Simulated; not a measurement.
# Ca3Se: candidate structures, part 2 of 3

2 trial structures of Ca3Se are relaxed, then compared.

DFT PBE, scalar-relativistic, plane waves, PAW.

**4. Changing settings: ecutrho_ratio 4, xc lda, ecutwfc left out**

input.yaml reads:

```yaml
crystal:
  lattice:
    - [5.0425587676, 0.0, 0.0]
    - [0.0, 5.0425587676, 0.0]
    - [0.0, 0.0, 5.0425587676]
  atoms:
    - { symbol: Ca, position: [0.0, 0.5, 0.5] }
    - { symbol: Ca, position: [0.5, 0.0, 0.5] }
    - { symbol: Ca, position: [0.5, 0.5, 0.0] }
    - { symbol: Se, position: [0.0, 0.0, 0.0] }
basis:
  ecutrho_ratio: 4
kpoints:
  mp_grid: { grid: [10, 10, 10] }
hamiltonian:
  xc: lda
scf:
  occupations: { method: gaussian, width: 0.1 }
output:
  forces: true
  eigenvalues: true
  stress: true
```

Launch:

```bash
$ dft run input.yaml --threads 1 --pin off --max-ram 2560MiB --backend cpu --events-out ev --progress --plain --runs-dir out
```

What it wrote (excerpt; [...] marks lines left out):

```text
Warning: RAYON_NUM_THREADS=1 ignored (pool sized by the plan → 1); use --threads N
[...]
Pseudopotentials: kind: paw
Pseudopotential: Ca, paw, valence charge 10, recommended cutoff 420 eV (normal), Ca.paw
Pseudopotential: Se, paw, valence charge 16, recommended cutoff 420 eV (normal), Se.paw
Functional definition: SPW92
[...]
Crystal: 4 atoms, lattice volume = 128.219 Å³
Basis set: ecut = 420 eV, 2517 PW (Γ)
[...]
--- Forces (eV/Å), atoms counted from 1 ---
  atom   1  Ca     0.00000000    -0.00000000     0.00000000
  atom   2  Ca     0.00000000    -0.00000000     0.00000000
  atom   3  Ca     0.00000000    -0.00000000     0.00000000
  atom   4  Se    -0.00000000     0.00000000    -0.00000000
[...]
--- Stress (GPa, compression-positive) ---
       -2.656735      -0.000000       0.000000
        0.000000      -2.656735       0.000000
        0.000000       0.000000      -2.656735
  P = ⅓ Tr σ = -2.6567 GPa (-26.567 kbar)
--- Band table (eV; the first three rows and the last of 56) ---
[...]
```

Wall time 15 s (1 thread of AMD EPYC 7R43 (Zen 3), shared host); peak memory 0.48 GiB.

| run | ending | energy change | pressure (GPa) | gap (eV) | force (eV/Å) | cycles | time |
| --- | --- | --- | --- | --- | --- | --- | --- |
| step 3 | converged | - | 0.0 | 0.00 | 0.00 | - | 88 s |
| variant | converged | not comparable | -2.7 | 0.00 | 0.00 | 7 | 15 s |

A change of functional puts the total energy on another scale; the pressure goes from 0.0 to -2.7 GPa. The numerical grids changed too.

**5. Relaxation repeated from the new cell (candidate A)**

input.yaml reads:

```yaml
crystal:
  lattice:
    - [5.0425587676, 0.0, 0.0]
    - [0.0, 5.0425587676, 0.0]
    - [0.0, 0.0, 5.0425587676]
  atoms:
    - { symbol: Ca, position: [0.0, 0.5, 0.5] }
    - { symbol: Ca, position: [0.5, 0.0, 0.5] }
    - { symbol: Ca, position: [0.5, 0.5, 0.0] }
    - { symbol: Se, position: [0.0, 0.0, 0.0] }
basis:
  ecutwfc: 420
kpoints:
  mp_grid: { grid: [10, 10, 10] }
hamiltonian:
  xc: pbe
scf:
  occupations: { method: gaussian, width: 0.1 }
output:
  forces: true
  stress: true
  eigenvalues: true
relax:
  adjacent_minimum: "off"
  f_tol: 0.01
  max_steps: 80
  cell: { stress_tol: 0.05 }
```

Launch:

```bash
$ dft run input.yaml --threads 1 --pin off --max-ram 2560MiB --backend cpu --events-out ev --progress --plain --runs-dir out
```

What it wrote (excerpt; [...] marks lines left out):

```text
Warning: RAYON_NUM_THREADS=1 ignored (pool sized by the plan → 1); use --threads N
[...]
[... 4 set-up lines as earlier in the session ...]
[...]
Crystal: 4 atoms, lattice volume = 128.219 Å³
[...]
--- Relaxed structure (1 steps of the walk, 1 accepted, 1 SCFs on fresh bases) ---
  F+E_penalty+E_count = -10921.47281978 eV   max|allowed force component| = 3.067e-29 eV/Å   (the final SCF, on the basis selected at the relaxed cell)
  cell:  # Å, volume = 128.2192 Å³
    - [5.0425587676, 0.0, 0.0]
    - [0.0, 5.0425587676, 0.0]
    - [0.0, 0.0, 5.0425587676]
  atoms:
    - { symbol: Ca, position: [0.0, 0.5, 0.5] }
    - { symbol: Ca, position: [0.5, 0.0, 0.5] }
    - { symbol: Ca, position: [0.5, 0.5, 0.0] }
    - { symbol: Se, position: [0.0, 0.0, 0.0] }
```

It took 37 s on 1 thread of AMD EPYC 7R43 (Zen 3), shared host; peak memory 0.5 GiB.

The steps of the relaxation:

| step | E - E(step 1) (eV/cell) | largest force component (eV/Å) | pressure (GPa) | volume (Å³) |
| --- | --- | --- | --- | --- |
| 1 | 0.0000 | 0.0000 | 0.01 | 128.22 |
| 2 | 0.0000 | 0.0000 | 0.01 | 128.22 |

Step 1 is the start. Step 2 repeats the geometry before it on a plane-wave basis chosen anew for that cell, so its energy need not be comparable with the rows above.

|  | before | after | change |
| --- | --- | --- | --- |
| a (Å) | 5.043 | 5.043 | 0.0 % |
| b (Å) | 5.043 | 5.043 | 0.0 % |
| c (Å) | 5.043 | 5.043 | 0.0 % |
| volume (Å³/atom) | 32.05 | 32.05 | 0.0 % |
| shortest distance (Å) | 3.566 | 3.566 | 0.0 % |
| space group (0.01 Å) | Pm-3m | Pm-3m | same |

The run keeps the 48 symmetry operations of the start, so it could not have lowered the symmetry.

**6. Candidate B: anti-BiF3 (D0_3) type (Fm-3m, No. 225)**

Symmetry: Fm-3m, No. 225, cubic system. Conventional cell: a = 7.970 Å, b = 7.970 Å, c = 7.970 Å, α = 90.00°, β = 90.00°, γ = 90.00°. Ca (site symmetry m-3m) is surrounded by 8 Ca at 3.45 Å. Ca (site symmetry -43m) is surrounded by 4 Ca at 3.45 Å and 4 Se at 3.45 Å. Around Se (site symmetry m-3m) lie 8 Ca at 3.45 Å.

```cif
data_structure
_symmetry_space_group_name_H-M 'Fm-3m'
_symmetry_Int_Tables_number 225
_cell_length_a 7.9696
_cell_length_b 7.9696
_cell_length_c 7.9696
_cell_angle_alpha 90.000
_cell_angle_beta 90.000
_cell_angle_gamma 90.000
_cell_volume 506.18
loop_
_atom_site_label
_atom_site_type_symbol
_atom_site_symmetry_multiplicity
_atom_site_Wyckoff_symbol
_atom_site_fract_x
_atom_site_fract_y
_atom_site_fract_z
_atom_site_occupancy
Ca1 Ca 4 b 0.50000 0.00000 0.00000 1
Ca2 Ca 8 c 0.25000 0.75000 0.75000 1
Se1 Se 4 a 0.00000 0.00000 0.00000 1
```

**7. A first look at the start (candidate B)**

input.yaml reads:

```yaml
crystal:
  lattice:
    - [0.0, 3.9847825283, 3.9847825283]
    - [3.9847825283, 0.0, 3.9847825283]
    - [3.9847825283, 3.9847825283, 0.0]
  atoms:
    - { symbol: Ca, position: [0.5, 0.5, 0.5] }
    - { symbol: Ca, position: [0.25, 0.25, 0.25] }
    - { symbol: Ca, position: [0.75, 0.75, 0.75] }
    - { symbol: Se, position: [0.0, 0.0, 0.0] }
basis:
  ecutwfc: 420
kpoints:
  mp_grid: { grid: [4, 4, 4] }
hamiltonian:
  xc: pbe
scf:
  occupations: { method: gaussian, width: 0.1 }
  lower_state_search: "off"
output:
  forces: true
  stress: true
  eigenvalues: true
```

Launch:

```bash
$ dft run input.yaml --threads 1 --pin off --max-ram 2560MiB --backend cpu --events-out ev --progress --plain --runs-dir out
```

What it wrote (excerpt; [...] marks lines left out):

```text
Warning: RAYON_NUM_THREADS=1 ignored (pool sized by the plan → 1); use --threads N
[...]
[... 4 set-up lines as earlier in the session ...]
[...]
Crystal: 4 atoms, lattice volume = 126.545 Å³
[...]
--- Forces (eV/Å), atoms counted from 1 ---
  atom   1  Ca     0.00000000    -0.00000000    -0.00000000
  atom   2  Ca     0.00000000    -0.00000000    -0.00000000
  atom   3  Ca    -0.00000000     0.00000000    -0.00000000
  atom   4  Se     0.00000000    -0.00000000     0.00000000
[...]
--- Stress (GPa, compression-positive) ---
        0.904671      -0.000000       0.000000
       -0.000000       0.904671      -0.000000
        0.000000      -0.000000       0.904671
  P = ⅓ Tr σ = 0.9047 GPa (9.047 kbar)
--- Band table (eV; the first three rows and the last of 8) ---
[...]
```

Run time: 2.5 s. Hardware: 1 thread of AMD EPYC 7R43 (Zen 3), shared host; peak memory 0.38 GiB.

The probe gives pressure 0.9 GPa, largest force 0.00 eV/Å, gap on this mesh none (metal). By this gap the next run takes a mesh of 10×10×10.

**8. Full relaxation (candidate B)**

Changes to input.yaml since step 7:

```diff
@@ -13,3 +13,3 @@
 kpoints:
-  mp_grid: { grid: [4, 4, 4] }
+  mp_grid: { grid: [10, 10, 10] }
 hamiltonian:
@@ -18,3 +18,2 @@
   occupations: { method: gaussian, width: 0.1 }
-  lower_state_search: "off"
 output:
@@ -23 +22,6 @@
   eigenvalues: true
+relax:
+  adjacent_minimum: "off"
+  f_tol: 0.01
+  max_steps: 80
+  cell: { stress_tol: 0.05 }
```

Launch:

```bash
$ dft run input.yaml --threads 1 --pin off --max-ram 2560MiB --backend cpu --events-out ev --progress --plain --runs-dir out
```

What it wrote:

```text
Warning: RAYON_NUM_THREADS=1 ignored (pool sized by the plan → 1); use --threads N
[... 9 set-up lines as earlier in the session ...]
Crystal: 4 atoms, lattice volume = 126.545 Å³
Basis set: ecut = 420 eV, 2445 PW (Γ), exchange–correlation on 80×80×80 points (8 copies of the dense FFT grid, shifted against one another)
Bands: 28, of which v1, the nominal top of the filled ones, is band 23 counted from 1 (22 counted from 0)
[... 1 set-up line as earlier in the session ...]
Space group: Fm-3m (ITA 225), of the structure as read, at distance tolerance 5.0e-5 Å
k-points: 47 of 1000
[... 8 set-up lines as earlier in the session ...]
SCF iter   1: F=—  HF=-10920.678532 eV  |F-HF|=—  |Δ(HF+E_count)|=         —  Δρ=2.65e-3  dr2=2.30e-2  ethr=1.77e-3  ⟨swp⟩=8.5  Hψ=6927  notcnv=0
preconditioner: auto → Kerker (q_TF=auto, 2.305 Å⁻¹)  [metal: Δε(μ)=0.015 eV  Ē_g=3.261 eV  σ=0.100 eV  W_gap=0.09  n_scr=26 (ndim 8)  ℏωp=10.4 eV  f_vac=0.000  D(μ)=5.19/eV (n_scr^D=50)]
SCF iter   2: F=—  HF=-10920.676622 eV  |F-HF|=—  |Δ(HF+E_count)|=   1.91e-3  Δρ=1.54e-3  dr2=7.47e-3  ethr=5.00e-5  ⟨swp⟩=1.2  Hψ=1707  notcnv=0
SCF iter   3: F=—  HF=-10920.676124 eV  |F-HF|=—  |Δ(HF+E_count)|=   4.98e-4  Δρ=5.08e-4  dr2=7.22e-4  ethr=1.62e-5  ⟨swp⟩=2.0  Hψ=1528  notcnv=0
SCF iter   4: F=—  HF=-10920.676097 eV  |F-HF|=—  |Δ(HF+E_count)|=   2.66e-5  Δρ=1.98e-4  dr2=8.14e-5  ethr=1.57e-6  ⟨swp⟩=2.0  Hψ=2398  notcnv=0
SCF iter   5: F=—  HF=-10920.676067 eV  |F-HF|=—  |Δ(HF+E_count)|=   3.06e-5  Δρ=7.38e-5  dr2=6.36e-6  ethr=1.77e-7  ⟨swp⟩=2.0  Hψ=2406  notcnv=0
SCF iter   6: F=—  HF=-10920.676067 eV  |F-HF|=—  |Δ(HF+E_count)|=   2.25e-7  Δρ=1.61e-5  dr2=5.41e-7  ethr=1.38e-8  ⟨swp⟩=2.0  Hψ=2409  notcnv=0
SCF iter   7: F=-10920.676067 eV  HF=-10920.676067 eV  |F-HF|=4.60e-9  |Δ(HF+E_count)|=   5.40e-8  Δρ=4.18e-6  dr2=2.84e-8  ethr=2.17e-10  ⟨swp⟩=7.2  Hψ=6223  notcnv=0
SCF 1 converged in 7 iterations: F = -10920.676067 eV  dr2 = 2.84e-8
relax step   1: F+E_penalty+E_count = -10920.67606691 eV  Δ(F+E_penalty+E_count) = +0.000e0 eV  max|allowed force component| = 2.313e-17 eV/Å  Δτ_max = 0.0000 Å  P = +0.997 GPa  Ω = 126.545 Å³  (7 SCF iters, dr2 threshold 1.00e-7 eV, accepted)
Crystal: 4 atoms, lattice volume = 129.912 Å³
Basis set: ecut = 420 eV, 2637 PW (Γ), exchange–correlation on 80×80×80 points (8 copies of the dense FFT grid, shifted against one another)
[... 2 set-up lines as earlier in the session ...]
iter 1 solved again at ethr=6.81e-5 eV; its pass at ethr=3.10e-3 eV (dr2=3.13e-2 eV) is discarded
SCF iter   1: F=—  HF=-10920.698959 eV  |F-HF|=—  |Δ(HF+E_count)|=         —  Δρ=2.80e-3  dr2=3.13e-2  ethr=6.81e-5  ⟨swp⟩=1.0  Hψ=7125  notcnv=0
preconditioner: auto → Kerker (q_TF=auto, 2.295 Å⁻¹)  [metal: Δε(μ)=0.013 eV  Ē_g=3.311 eV  σ=0.100 eV  W_gap=0.07  n_scr=26 (ndim 8)  ℏωp=10.3 eV  f_vac=0.000  D(μ)=5.17/eV (n_scr^D=50)]
SCF iter   2: F=—  HF=-10920.692749 eV  |F-HF|=—  |Δ(HF+E_count)|=   6.21e-3  Δρ=1.04e-3  dr2=5.61e-3  ethr=6.79e-5  ⟨swp⟩=2.0  Hψ=1480  notcnv=0
SCF iter   3: F=—  HF=-10920.691258 eV  |F-HF|=—  |Δ(HF+E_count)|=   1.49e-3  Δρ=4.42e-4  dr2=5.62e-4  ethr=1.22e-5  ⟨swp⟩=2.1  Hψ=2411  notcnv=0
SCF iter   4: F=—  HF=-10920.691128 eV  |F-HF|=—  |Δ(HF+E_count)|=   1.30e-4  Δρ=2.49e-4  dr2=9.77e-5  ethr=1.22e-6  ⟨swp⟩=2.0  Hψ=1561  notcnv=0
SCF iter   5: F=—  HF=-10920.691113 eV  |F-HF|=—  |Δ(HF+E_count)|=   1.43e-5  Δρ=4.75e-5  dr2=4.87e-6  ethr=2.12e-7  ⟨swp⟩=2.0  Hψ=2393  notcnv=0
SCF iter   6: F=—  HF=-10920.691113 eV  |F-HF|=—  |Δ(HF+E_count)|=   3.36e-7  Δρ=1.22e-5  dr2=2.45e-7  ethr=8.70e-10  ⟨swp⟩=4.2  Hψ=7099  notcnv=0
SCF iter   7: F=-10920.691113 eV  HF=-10920.691113 eV  |F-HF|=1.53e-9  |Δ(HF+E_count)|=   1.81e-7  Δρ=2.62e-6  dr2=1.35e-8  ethr=5.33e-10  ⟨swp⟩=4.2  Hψ=4943  notcnv=0
SCF 2 converged in 7 iterations: F = -10920.691113 eV  dr2 = 1.35e-8
relax step   2: F+E_penalty+E_count = -10920.69111294 eV  Δ(F+E_penalty+E_count) = -1.505e-2 eV  max|allowed force component| = 8.731e-17 eV/Å  Δτ_max = 0.0000 Å  P = +0.456 GPa  Ω = 129.912 Å³  energy of the carried Pulay correction = -1.406e-4 eV  (7 SCF iters, dr2 threshold 4.00e-7 eV, accepted)
Crystal: 4 atoms, lattice volume = 132.898 Å³
iter 1 solved again at ethr=5.15e-5 eV; its pass at ethr=3.10e-3 eV (dr2=2.37e-2 eV) is discarded
SCF iter   1: F=—  HF=-10920.701298 eV  |F-HF|=—  |Δ(HF+E_count)|=         —  Δρ=2.41e-3  dr2=2.40e-2  ethr=5.15e-5  ⟨swp⟩=1.9  Hψ=6899  notcnv=0
preconditioner: auto → Kerker (q_TF=auto, 2.286 Å⁻¹)  [metal: Δε(μ)=0.019 eV  Ē_g=3.258 eV  σ=0.100 eV  W_gap=0.11  n_scr=26 (ndim 8)  ℏωp=10.2 eV  f_vac=0.000  D(μ)=4.99/eV (n_scr^D=50)]
SCF iter   2: F=—  HF=-10920.696553 eV  |F-HF|=—  |Δ(HF+E_count)|=   4.74e-3  Δρ=8.86e-4  dr2=4.22e-3  ethr=5.15e-5  ⟨swp⟩=2.0  Hψ=1479  notcnv=0
SCF iter   3: F=—  HF=-10920.695450 eV  |F-HF|=—  |Δ(HF+E_count)|=   1.10e-3  Δρ=3.79e-4  dr2=4.18e-4  ethr=9.17e-6  ⟨swp⟩=2.0  Hψ=2403  notcnv=0
SCF iter   4: F=—  HF=-10920.695353 eV  |F-HF|=—  |Δ(HF+E_count)|=   9.66e-5  Δρ=2.20e-4  dr2=7.79e-5  ethr=9.08e-7  ⟨swp⟩=2.0  Hψ=1539  notcnv=0
SCF iter   5: F=—  HF=-10920.695341 eV  |F-HF|=—  |Δ(HF+E_count)|=   1.18e-5  Δρ=4.41e-5  dr2=3.95e-6  ethr=1.69e-7  ⟨swp⟩=2.0  Hψ=2381  notcnv=0
SCF iter   6: F=-10920.695341 eV  HF=-10920.695341 eV  |F-HF|=1.65e-7  |Δ(HF+E_count)|=   2.59e-7  Δρ=9.21e-6  dr2=1.42e-7  ethr=8.70e-10  ⟨swp⟩=4.2  Hψ=6150  notcnv=0
SCF 3 converged in 6 iterations: F = -10920.695341 eV  dr2 = 1.42e-7
relax step   3: F+E_penalty+E_count = -10920.69534094 eV  Δ(F+E_penalty+E_count) = -4.228e-3 eV  max|allowed force component| = 7.806e-17 eV/Å  Δτ_max = 0.0000 Å  P = +0.016 GPa  Ω = 132.898 Å³  energy of the carried Pulay correction = -2.622e-4 eV  (6 SCF iters, dr2 threshold 4.00e-7 eV, accepted)
[... 1 set-up line as earlier in the session ...]
iter 1 solved again at ethr=6.68e-8 eV; its pass at ethr=3.10e-3 eV (dr2=3.07e-5 eV) is discarded
SCF iter   1: F=—  HF=-10920.693793 eV  |F-HF|=—  |Δ(HF+E_count)|=         —  Δρ=3.86e-4  dr2=4.47e-6  ethr=6.68e-8  ⟨swp⟩=3.6  Hψ=10505  notcnv=0
preconditioner: auto → Kerker (q_TF=auto, 2.286 Å⁻¹)  [metal: Δε(μ)=0.011 eV  Ē_g=3.200 eV  σ=0.100 eV  W_gap=0.06  n_scr=26 (ndim 8)  ℏωp=10.2 eV  f_vac=0.000  D(μ)=5.06/eV (n_scr^D=50)]
SCF iter   2: F=—  HF=-10920.695148 eV  |F-HF|=—  |Δ(HF+E_count)|=   1.36e-3  Δρ=1.95e-4  dr2=1.17e-6  ethr=9.72e-9  ⟨swp⟩=2.1  Hψ=1745  notcnv=0
SCF iter   3: F=—  HF=-10920.695601 eV  |F-HF|=—  |Δ(HF+E_count)|=   4.53e-4  Δρ=1.56e-5  dr2=2.53e-8  ethr=2.55e-9  ⟨swp⟩=2.0  Hψ=1559  notcnv=0
SCF iter   4: F=—  HF=-10920.695604 eV  |F-HF|=—  |Δ(HF+E_count)|=   2.75e-6  Δρ=1.76e-6  dr2=6.30e-9  ethr=5.50e-11  ⟨swp⟩=2.0  Hψ=2406  notcnv=0
SCF iter   5: F=—  HF=-10920.695604 eV  |F-HF|=—  |Δ(HF+E_count)|=   4.82e-9  Δρ=8.82e-7  dr2=1.80e-9  ethr=1.37e-11  ⟨swp⟩=2.0  Hψ=1534  notcnv=0
SCF iter   6: F=—  HF=-10920.695604 eV  |F-HF|=—  |Δ(HF+E_count)|=   1.31e-9  Δρ=2.16e-7  dr2=1.11e-10  ethr=3.92e-12  ⟨swp⟩=2.0  Hψ=1576  notcnv=0
SCF iter   7: F=-10920.695604 eV  HF=-10920.695604 eV  |F-HF|=0.00e0  |Δ(HF+E_count)|=  2.55e-11  Δρ=3.64e-8  dr2=2.39e-12  ethr=1.00e-12  ⟨swp⟩=4.6  Hψ=4010  notcnv=0
SCF 4 converged in 7 iterations: F = -10920.695604 eV  dr2 = 2.39e-12
relax step   4: F+E_penalty+E_count = -10920.69560353 eV  Δ(F+E_penalty+E_count) = -2.626e-4 eV  max|allowed force component| = 6.997e-17 eV/Å  Δτ_max = 0.0000 Å  P = +0.016 GPa  Ω = 132.898 Å³  stress off target by 1.58e-2 GPa  SCF on the basis re-selected at this cell (its energy is not comparable with the rows above)  (7 SCF iters)
basis re-selected at this cell: Δ(F+E_penalty+E_count) = -2.626e-4 eV, ΔP = -0.000 GPa vs the last step (what re-selecting the basis moved, of the pressure what is left beyond the Pulay correction that the steps carried, after the strain that the cell walked since its last selection, with what the two solves' SCF thresholds leave and, on support functions, any second-order correction that the steps lacked; it is no measure of the basis error at this ecutwfc). This SCF's stress stands 1.58e-2 GPa from its target on what of the cell is left free (relax.cell.stress_tol is 5.00e-2 GPa) and its largest allowed force component is 7.00e-17 eV/Å (relax.f_tol is 1.00e-2 eV/Å): within both
SCF converged after 7 iterations
Free energy (F): -10920.695604 eV
Harris-Foulkes:  -10920.695604 eV  (|F-HF|=0.00e0)
Internal energy: -10920.670293 eV  (E = F + TS)
E sigma→0 (E₀):  -10920.682948 eV
Entropy (-TS):   -0.025310 eV (-6.328 meV/atom)
Fermi energy:    6.978516 eV
--- Per-component energies (eV) ---
  E_band       = -882.292278
  E_kinetic    = 946.868073
  E_local      = -5065.949287  (includes V_loc(G=0)·N_el)
  E_nonlocal   = -402.992171
  E_hartree    = 2111.861063
  E_xc         = -513.049640
  E_vxc        = -607.906620  (∫ρ·V_xc dr)
  E_paw        = -4486.842913  (= ΣΔE_a)
  E_vpaw       = 23.966162  (= ΣTr[D̂ρ^β])
  E_aug_tail   = -0.000616  (compensation charges beyond the density's cutoff)
  E_ewald      = -3510.564801
  E_smearing   = -0.025310  (= −TS)
  E_closure    = 0.000000  (closes the sum)
  Σ components = -10920.695604   (vs F -10920.695604, Δ=0.00e0)
--- Forces (eV/Å), atoms counted from 1 ---
  atom   1  Ca     0.00000000    -0.00000000     0.00000000
  atom   2  Ca    -0.00000000    -0.00000000    -0.00000000
  atom   3  Ca     0.00000000     0.00000000     0.00000000
  atom   4  Se     0.00000000    -0.00000000    -0.00000000
  max |Σ_I F_I| component: 2.31e-17 eV/Å
--- Stress (GPa, compression-positive) ---
        0.015771       0.000000      -0.000000
       -0.000000       0.015771       0.000000
       -0.000000      -0.000000       0.015771
  P = ⅓ Tr σ = 0.0158 GPa (0.158 kbar)
--- Band table (eV; the first three rows and the last of 47) ---
  k-point 0: bands = ["-41.2185", "-41.2185", "-41.2185", "-41.2171", "-41.2171", "-35.3215", "-35.1739", "-35.1701", "-16.3670", "-16.3670", "-16.3670", "-16.2034", "-16.2034", "-16.2034", "-16.1314", "-16.1314", "-16.1314", "-6.0054", "3.8085", "3.8085", "3.8085", "3.8652", "6.9052", "6.9052", "7.5518", "7.5518", "7.5518", "8.8042"]
  k-point 1: bands = ["-41.2185", "-41.2185", "-41.2185", "-41.2171", "-41.2171", "-35.3211", "-35.1740", "-35.1703", "-16.3685", "-16.3685", "-16.3680", "-16.2014", "-16.2014", "-16.1985", "-16.1359", "-16.1319", "-16.1319", "-6.0000", "3.3870", "3.8005", "3.8005", "4.3808", "6.9495", "6.9495", "7.4753", "7.5626", "7.5626", "8.6366"]
  k-point 2: bands = ["-41.2185", "-41.2185", "-41.2185", "-41.2171", "-41.2171", "-35.3202", "-35.1743", "-35.1709", "-16.3725", "-16.3725", "-16.3696", "-16.1963", "-16.1963", "-16.1864", "-16.1477", "-16.1332", "-16.1332", "-5.9859", "3.0525", "3.7803", "3.7803", "4.9618", "7.0695", "7.0695", "7.3527", "7.5962", "7.5962", "8.2229"]
  k-point 46: bands = ["-41.2185", "-41.2185", "-41.2185", "-41.2171", "-41.2171", "-35.3167", "-35.1748", "-35.1739", "-16.4024", "-16.3805", "-16.3614", "-16.2128", "-16.1550", "-16.1535", "-16.1517", "-16.1481", "-16.1476", "-5.9366", "3.0828", "3.3382", "3.5531", "5.7827", "6.7764", "7.3778", "7.6794", "8.0830", "8.1053", "8.2007"]
--- Relaxed structure (3 steps of the walk, 3 accepted, 1 SCFs on fresh bases) ---
  F+E_penalty+E_count = -10920.69560353 eV   max|allowed force component| = 6.997e-17 eV/Å   (the final SCF, on the basis selected at the relaxed cell)
  cell:  # Å, volume = 132.8981 Å³
    - [3.5030682726157194e-35, 4.050384734771707, 4.050384734771707]
    - [4.050384734771707, -1.0827665569903128e-34, 4.050384734771707]
    - [4.050384734771707, 4.050384734771707, 1.0827665569903126e-34]
  atoms:
    - { symbol: Ca, position: [0.5, 0.5, 0.5] }
    - { symbol: Ca, position: [0.25, 0.25, 0.25] }
    - { symbol: Ca, position: [0.7500000000000001, 0.7500000000000001, 0.7500000000000001] }
    - { symbol: Se, position: [-3.1183029093417657e-34, 3.9062171863338735e-34, 1.974190963996997e-34] }
```

Wall time 46 s (1 thread of AMD EPYC 7R43 (Zen 3), shared host); peak memory 0.52 GiB.

Step by step:

| step | E - E(step 1) (eV/cell) | largest force component (eV/Å) | pressure (GPa) | volume (Å³) |
| --- | --- | --- | --- | --- |
| 1 | 0.0000 | 0.0000 | 1.00 | 126.54 |
| 2 | -0.0150 | 0.0000 | 0.46 | 129.91 |
| 3 | -0.0193 | 0.0000 | 0.02 | 132.90 |
| 4 | -0.0195 | 0.0000 | 0.02 | 132.90 |

Step 1 is the start. Step 4 repeats the geometry before it on a plane-wave basis chosen anew for that cell, so its energy need not be comparable with the rows above.

Lengths and angles in the start's conventional setting:

|  | before | after | change |
| --- | --- | --- | --- |
| a (Å) | 7.970 | 8.101 | +1.6 % |
| b (Å) | 7.970 | 8.101 | +1.6 % |
| c (Å) | 7.970 | 8.101 | +1.6 % |
| volume (Å³/atom) | 31.64 | 33.22 | +5.0 % |
| shortest distance (Å) | 3.451 | 3.508 | +1.6 % |
| space group (0.01 Å) | Fm-3m | Fm-3m | same |

The run keeps the 48 symmetry operations of the start, so it could not have lowered the symmetry.

(Part 2 of 3 ends here.)
